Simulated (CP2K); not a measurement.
**PM3 run of C2H5ClSi (SMILES ClC1C[SiH2]1)**

Aim: the energy change on altering one bond length of C2H5ClSi at PM3, from 2 runs. 

The calculation is run with CP2K 2026.2.

1 further run of the same task is left out (set aside as unsound or not needed).

## 1. The structure to begin with

The species is C2H5ClSi (9 atoms), meant as a singlet with charge 0. SMILES: `ClC1C[SiH2]1`. Geometry: relaxed at PBE0-D4/def2-TZVP.

Bond lengths: Cl1–C2 1.761 Å, C2–C3 1.532 Å, C2–Si4 1.855 Å, C3–Si4 1.853 Å, C2–H5 1.084 Å, C3–H6 1.086 Å, C3–H7 1.085 Å, Si4–H8 1.475 Å, Si4–H9 1.478 Å. Some angles: Cl1–C2–C3 117.2°, Cl1–C2–Si4 122.4°, C3–C2–Si4 65.5°, C2–C3–Si4 65.7°, C2–Si4–C3 48.8°, Cl1–C2–H5 110.3°, C3–C2–H5 115.4°, Si4–C2–H5 119.3°, C2–C3–H6 115.0°, C2–C3–H7 116.2°.

## 2. A single-point energy at PM3

The input, mol.inp:

```
&GLOBAL
  PROJECT_NAME mol
  RUN_TYPE ENERGY
  PRINT_LEVEL MEDIUM
&END GLOBAL

&FORCE_EVAL
  METHOD QS
  &DFT
    # Quickstep
    &QS
      METHOD PM3
      EPS_DEFAULT 1.0E-10
      &SE
        &COULOMB
          CUTOFF [angstrom] 50
          RC_RANGE [angstrom] 0
        &END COULOMB
        &EXCHANGE
          CUTOFF [angstrom] 50
          RC_RANGE [angstrom] 0
        &END EXCHANGE
      &END SE
    &END QS
    # no periodic images
    &POISSON
      PERIODIC NONE
      POISSON_SOLVER ANALYTIC
    &END POISSON
    &SCF
      SCF_GUESS ATOMIC
      EPS_SCF 1.0E-07
      MAX_SCF 50
      &OT
        MINIMIZER DIIS
        PRECONDITIONER FULL_SINGLE_INVERSE
      &END OT
      &OUTER_SCF
        EPS_SCF 1.0E-07
        MAX_SCF 5
      &END OUTER_SCF
    &END SCF
    &PRINT
      &MOMENTS
        PERIODIC F
        REFERENCE COM
        MAX_MOMENT 1
      &END MOMENTS
      &MO_CUBES
        NLUMO 1
        NHOMO -1
        WRITE_CUBE F
      &END MO_CUBES
      &HIRSHFELD OFF
      &END HIRSHFELD
    &END PRINT
  &END DFT
  # atoms, cell and kinds
  &SUBSYS
    &CELL
      ABC 14.7 15.4 16.4
      PERIODIC NONE
    &END CELL
    &COORD
      UNIT bohr
      Cl    -1.1531109    -0.7872599    -4.2600096
      C     -0.8363928     0.7058127    -1.3037221
      C      1.7582012     0.5765554    -0.0270231
      Si    -0.7889607    -1.0867815     1.7081234
      H     -1.6999976     2.5636025    -1.3502093
      H      3.1356226    -0.6090587    -0.9792561
      H      2.5430044     2.3600790     0.6124602
      H     -0.8556680    -3.8703481     1.5849133
      H     -1.9348906     0.0600933     3.9822199
    &END COORD
    &TOPOLOGY
      &CENTER_COORDINATES
      &END CENTER_COORDINATES
    &END TOPOLOGY
  &END SUBSYS
&END FORCE_EVAL
```

Launch:

```console
OMP_NUM_THREADS=1 cp2k.psmp -i mol.inp -o mol.out
```

Standard output (excerpt; [...] marks lines left out):

```text
CP2K| version string:                                       CP2K version 2026.2
[...]
 GLOBAL| Method name                                                        CP2K
[...]
 GLOBAL| Run type                                                         ENERGY
[...]
                             - Atoms:                                          9
[...]
                             - Spherical basis functions:                     21
[...]
 Number of electrons:                                                         24
[...]
     1 OT DIIS     0.80E-01    0.0     0.41833481       -21.4899650825 -2.15E+01
[...]
    21 OT DIIS     0.80E-01    0.0     0.00000008       -25.8007456214 -6.25E-13
  *** SCF run converged in    21 steps ***
  Core-core repulsion energy [eV]:                           1300.99385931024244
  Core Hamiltonian energy [eV]:                             -1037.34495885302726
  Two-electron integral energy [eV]:                        -1931.44578669082148
  Electronic energy [eV]:                                   -2003.06785219843778
  Total energy [eV]:                                         -702.07399288819556
  Atomic reference energy [eV]:                               702.88472544144634
  Heat of formation [kcal/mol]:                                18.69593830439312
[...]
 SE_DIPOLE| Moment [Debye]         -0.24125506      -0.37666885      -1.35510142
 SE_DIPOLE| Derivative [a.u.]       0.00000000       0.00000000       0.00000000
 *** WARNING in qs_scf_post_se.F:140 :: Printing of MO cube files not ***
 *** implemented for Semi-Empirical method.                           ***
 ENERGY| Total FORCE_EVAL ( QS ) energy [hartree]            -25.800745621360164
[...]
```

It took 0.58 s on 1 thread of Arm Neoverse V2, shared host.

## 3. The distorted shape

The input, run.inp:

```
&FORCE_EVAL
 METHOD QS
 &DFT
  &QS
   METHOD PM3
   EPS_DEFAULT 1.0E-10
   &SE
    &COULOMB
     CUTOFF [angstrom] 50
     RC_RANGE [angstrom] 0
    &END COULOMB
    &EXCHANGE
     CUTOFF [angstrom] 50
     RC_RANGE [angstrom] 0
    &END EXCHANGE
   &END SE
  &END QS
  &POISSON
   PERIODIC NONE
   POISSON_SOLVER ANALYTIC
  &END POISSON
  ! self-consistent field
  &SCF
   SCF_GUESS ATOMIC
   EPS_SCF 1.0E-07
   MAX_SCF 50
   &OT
    MINIMIZER DIIS
    PRECONDITIONER FULL_SINGLE_INVERSE
   &END OT
   &OUTER_SCF
    EPS_SCF 1.0E-07
    MAX_SCF 5
   &END OUTER_SCF
  &END SCF
  &PRINT
   &MOMENTS
    PERIODIC F
    REFERENCE COM
    MAX_MOMENT 1
   &END MOMENTS
   &MO_CUBES
    NLUMO 1
    NHOMO -1
    WRITE_CUBE F
   &END MO_CUBES
   &HIRSHFELD OFF
   &END HIRSHFELD
  &END PRINT
 &END DFT
 &SUBSYS
  ! box in angstrom
  &CELL
   ABC 14.7 15.7 16.4
   PERIODIC NONE
  &END CELL
  &COORD
   UNIT bohr
   Cl    -0.8940540    -1.3445458    -4.2460653
   C     -0.5773359     0.1485268    -1.2897778
   C      2.0172581     0.0192695    -0.0130788
   Si    -0.5299038    -1.6440674     1.7220677
   H     -1.6999976     2.5636025    -1.3502093
   H      3.3946794    -1.1663446    -0.9653118
   H      2.8020613     1.8027931     0.6264045
   H     -0.5966111    -4.4276340     1.5988576
   H     -1.6758337    -0.4971926     3.9961642
  &END COORD
  &TOPOLOGY
   &CENTER_COORDINATES
   &END CENTER_COORDINATES
  &END TOPOLOGY
 &END SUBSYS
&END FORCE_EVAL
&GLOBAL
 PROJECT run
 RUN_TYPE ENERGY
 PRINT_LEVEL MEDIUM
&END GLOBAL
```

Launch:

```console
OMP_NUM_THREADS=1 cp2k.psmp run.inp > run.out
```

Standard output (excerpt; [...] marks lines left out):

```text
CP2K| version string:                                       CP2K version 2026.2
[...]
 GLOBAL| Method name                                                        CP2K
[...]
 GLOBAL| Run type                                                         ENERGY
[...]
                             - Atoms:                                          9
[...]
                             - Spherical basis functions:                     21
[...]
 Number of electrons:                                                         24
[...]
     1 OT DIIS     0.80E-01    0.0     0.41843631       -21.5252805997 -2.15E+01
[...]
    23 OT DIIS     0.80E-01    0.0     0.00000006       -25.7669764772 -6.61E-13
  *** SCF run converged in    23 steps ***
  Core-core repulsion energy [eV]:                           1286.33480803769862
  Core Hamiltonian energy [eV]:                             -1034.99502606087049
  Two-electron integral energy [eV]:                        -1904.98973944060981
  Electronic energy [eV]:                                   -1987.48989578117562
  Total energy [eV]:                                         -701.15508774347688
  Atomic reference energy [eV]:                               702.88472544144634
  Heat of formation [kcal/mol]:                                39.88639602607005
[...]
 SE_DIPOLE| Moment [Debye]         -0.22200005      -0.46105613      -1.35685738
 SE_DIPOLE| Derivative [a.u.]       0.00000000       0.00000000       0.00000000
 *** WARNING in qs_scf_post_se.F:140 :: Printing of MO cube files not ***
 *** implemented for Semi-Empirical method.                           ***
 ENERGY| Total FORCE_EVAL ( QS ) energy [hartree]            -25.766976477182766
[...]
```

It took 0.6 s on 1 thread of Arm Neoverse V2, shared host.

## 4. Outcome

Level: PM3.

| quantity | value |
| --- | --- |
| first shape: total energy | -25.80075 Eh |
| first shape: dipole moment | 1.43 D |
| first shape: heat of formation | 18.7 kcal/mol |
| distorted shape: total energy | -25.76698 Eh |
| distorted shape: dipole moment | 1.45 D |
| distorted shape: heat of formation | 39.9 kcal/mol |
| energy change with the C2–H5 bond stretched from 1.084 to 1.410 Å | 0.919 eV |

**Reading.** With the C2–H5 bond stretched from 1.084 to 1.410 Å the energy rises by 0.92 eV (21.2 kcal/mol). The first shape isn't relaxed at this level, so the change isn't measured from a minimum.
